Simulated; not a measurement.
# 10 O2 in a periodic box: molecular dynamics, part 3 of 3

Purpose: to see how the packed molecules move, order and perhaps react. The start is relaxed first. Runs: 20 steps of 1 fs under a Langevin thermostat at 500 K; 30 steps of 1 fs under a Langevin thermostat at 500 K. The molecules were packed at random to 1.131 g/cm³.

DFT r2SCAN+D3(BJ), plane waves, PAW, scalar-relativistic, collinear spin. The steps go on from the part before.

### Step 11. Positions and forces

Positions (Å) and forces (eV/Å):

```xyz
20
Lattice="7.775 0.000 0.000 0.000 7.775 0.000 0.000 0.000 7.775" Properties=species:S:1:pos:R:3:forces:R:3 pbc="T T T" time_fs=6.0 T=417 dE=0.1393
O     5.541    4.403    5.266   -1.391    0.820    1.921
O     6.197    4.024    4.367    1.390   -0.818   -1.920
O     2.317    0.065    3.317    0.319   -0.669   -0.704
O     2.720   -0.708    2.464   -0.328    0.640    0.687
O     7.791    2.440    6.743   -0.034   -0.017    0.060
O     7.855    1.257    6.969    0.028   -0.005   -0.043
O     0.643    5.711    7.594    0.200    0.122    1.357
O     0.444    5.614    6.426   -0.209   -0.101   -1.351
O     1.914    2.989    4.601    0.234   -0.007   -0.121
O     3.017    2.922    4.110   -0.193    0.038    0.082
O     3.316    0.973    6.789   -0.315   -2.038   -0.283
O     3.124   -0.236    6.621    0.306    2.031    0.288
O     5.368    7.784    4.418   -0.766    0.128    0.054
O     6.546    7.606    4.317    0.792   -0.156   -0.016
O     3.062    3.615    0.811   -0.332   -0.728    1.391
O     3.253    4.189   -0.210    0.282    0.738   -1.413
O     5.727    5.871    1.670    0.646   -1.080    2.468
O     5.453    6.324    0.623   -0.641    1.088   -2.469
O     5.228    1.932    1.634    1.897   -0.930    0.262
O     6.330    1.394    1.789   -1.883    0.942   -0.248
20
Lattice="7.775 0.000 0.000 0.000 7.775 0.000 0.000 0.000 7.775" Properties=species:S:1:pos:R:3:forces:R:3 pbc="T T T" time_fs=12.0 T=426 dE=0.0905
O     5.505    4.389    5.267    0.572   -0.288   -0.738
O     6.194    4.008    4.337   -0.561    0.297    0.744
O     2.291    0.047    3.322    0.521   -0.936   -1.124
O     2.713   -0.679    2.426   -0.526    0.916    1.108
O     7.796    2.420    6.698    0.021   -1.360    0.469
O     7.861    1.245    7.040   -0.043    1.329   -0.439
O     0.653    5.723    7.594    0.085    0.114    0.777
O     0.494    5.557    6.421   -0.095   -0.092   -0.777
O     1.903    2.953    4.652    0.755    0.006   -0.381
O     3.005    2.945    4.135   -0.705    0.021    0.317
O     3.332    0.953    6.787   -0.133   -0.890   -0.117
O     3.140   -0.239    6.626    0.122    0.882    0.122
O     5.362    7.770    4.410   -0.239    0.033    0.006
O     6.558    7.668    4.323    0.266   -0.063    0.041
O     3.057    3.591    0.831    0.250    1.000   -1.650
O     3.270    4.193   -0.224   -0.320   -0.981    1.623
O     5.752    5.915    1.702   -0.516    0.685   -2.099
O     5.468    6.297    0.558    0.522   -0.674    2.100
O     5.230    1.979    1.608    0.726   -0.388    0.139
O     6.291    1.419    1.811   -0.704    0.392   -0.122
20
Lattice="7.775 0.000 0.000 0.000 7.775 0.000 0.000 0.000 7.775" Properties=species:S:1:pos:R:3:forces:R:3 pbc="T T T" time_fs=18.0 T=468 dE=0.1059
O     5.465    4.364    5.250    1.189   -0.569   -1.481
O     6.185    3.996    4.318   -1.163    0.583    1.493
O     2.281    0.010    3.313   -0.388    0.572    0.828
O     2.704   -0.637    2.406    0.389   -0.583   -0.841
O     7.800    2.380    6.662   -0.041   -0.521    0.289
O     7.876    1.249    7.095   -0.002    0.482   -0.240
O     0.662    5.730    7.596   -0.101   -0.161   -0.795
O     0.530    5.496    6.409    0.090    0.183    0.789
O     1.905    2.914    4.700    0.480    0.042   -0.280
O     2.984    2.984    4.151   -0.422   -0.027    0.189
O     3.360    0.909    6.792    0.330    1.809    0.255
O     3.156   -0.246    6.633   -0.342   -1.813   -0.252
O     5.368    7.761    4.403    0.024    0.010   -0.009
O     6.571    7.732    4.327    0.003   -0.045    0.069
O     3.046    3.607    0.810   -0.172   -0.151    0.373
O     3.287    4.175   -0.219    0.094    0.168   -0.402
O     5.784    5.973    1.699   -0.547    0.504   -2.116
O     5.479    6.262    0.534    0.554   -0.493    2.122
O     5.245    2.024    1.573   -1.642    0.973   -0.438
O     6.235    1.435    1.837    1.666   -0.964    0.445
20
Lattice="7.775 0.000 0.000 0.000 7.775 0.000 0.000 0.000 7.775" Properties=species:S:1:pos:R:3:forces:R:3 pbc="T T T" time_fs=24.0 T=432 dE=0.0992
O     5.458    4.337    5.207   -0.856    0.487    1.160
O     6.162    3.979    4.321    0.895   -0.468   -1.143
O     2.259   -0.014    3.327   -0.006    0.001    0.020
O     2.713   -0.605    2.379    0.013   -0.005   -0.033
O     7.804    2.332    6.635   -0.208    1.391   -0.541
O     7.890    1.258    7.132    0.141   -1.435    0.610
O     0.669    5.728    7.596   -0.077   -0.193   -0.756
O     0.559    5.442    6.419    0.064    0.216    0.745
O     1.911    2.877    4.740   -0.207   -0.021    0.072
O     2.957    3.034    4.170    0.272    0.030   -0.185
O     3.387    0.897    6.799   -0.121   -0.640   -0.077
O     3.145   -0.283    6.644    0.116    0.638    0.080
O     5.383    7.753    4.409    0.822    0.037   -0.048
O     6.597    7.797    4.336   -0.799   -0.078    0.121
O     3.024    3.627    0.785   -0.649   -0.980    1.976
O     3.312    4.156   -0.227    0.561    0.999   -2.008
O     5.817    6.028    1.668    0.637   -0.408    2.213
O     5.499    6.221    0.550   -0.630    0.418   -2.201
O     5.234    2.094    1.520    0.759   -0.524    0.275
O     6.194    1.428    1.865   -0.726    0.535   -0.280
20
Lattice="7.775 0.000 0.000 0.000 7.775 0.000 0.000 0.000 7.775" Properties=species:S:1:pos:R:3:forces:R:3 pbc="T T T" time_fs=30.0 T=425 dE=0.1282
O     5.444    4.320    5.185   -0.851    0.493    1.117
O     6.166    3.951    4.317    0.899   -0.471   -1.098
O     2.235   -0.016    3.337    0.813   -0.962   -1.642
O     2.717   -0.587    2.353   -0.801    0.960    1.630
O     7.793    2.298    6.607   -0.144    0.347   -0.074
O     7.889    1.243    7.171    0.059   -0.398    0.161
O     0.681    5.712    7.581    0.106    0.381    1.399
O     0.589    5.390    6.442   -0.127   -0.354   -1.414
O     1.912    2.830    4.777    0.450    0.116   -0.308
O     2.936    3.075    4.177   -0.378   -0.106    0.179
O     3.417    0.885    6.817   -0.424   -1.833   -0.224
O     3.136   -0.306    6.666    0.422    1.833    0.224
O     5.420    7.745    4.430   -0.148   -0.010    0.016
O     6.614    7.869    4.344    0.170   -0.036    0.062
O     2.981    3.632    0.793    0.249    0.543   -1.000
O     3.331    4.149   -0.257   -0.342   -0.524    0.967
O     5.858    6.063    1.669    0.096   -0.060    0.294
O     5.507    6.184    0.526   -0.088    0.068   -0.278
O     5.230    2.158    1.480    1.471   -1.156    0.645
O     6.144    1.432    1.880   -1.433    1.169   -0.655
```

Reading of run 2. Against a set 500 K the second half averages 440 K, going from 453 to 425 K over that half. Over the second half O atoms stand 0.2 Å (root mean square) from where they began, and the farthest move is 0.3 Å.

### Step 12. Results

The summary covers parts 1 to 3.

```
                                    quantity                                   value
                     relaxation of the start                 9 moves, 1.862 eV lower
                               run 1: length                        20 steps of 1 fs
     run 1: temperature, first and last step                           475 and 455 K
             run 1: temperature, second half           mean 451 K, from 413 to 475 K
        run 1: potential energy, second half  +5 meV/atom from this run's first step
run 1: mean square displacement, second half                              O 0.012 Å²
                               run 2: length                        30 steps of 1 fs
     run 2: temperature, first and last step                           475 and 425 K
             run 2: temperature, second half           mean 440 K, from 394 to 485 K
        run 2: potential energy, second half  +5 meV/atom from this run's first step
run 2: mean square displacement, second half                              O 0.029 Å²
```

**Reading.** Mean temperatures of the second halves: 451 K, 440 K. In the last run: over the second half O atoms stand 0.2 Å (root mean square) from where they began, and the farthest move is 0.3 Å. 30 fs on 20 atoms is far too short and small for converged averages. The settings are cheap ones for dynamics (low accuracy level or one k-point).

Wall-clock times with 20 atoms in the input: r2SCAN-D3(BJ) relaxation, 6.4 min; r2SCAN-D3(BJ) dynamics run (2 runs), 9.9 to 15 min each. They ran on 2 threads of Arm Neoverse V1. Launch command: `dft run input.yaml --threads 2 --pin off --max-ram 5120MiB --backend cpu --events-out ev --progress --plain --runs-dir out`. This isn't a like-for-like benchmark. The hosts were shared, and the program was a development build.
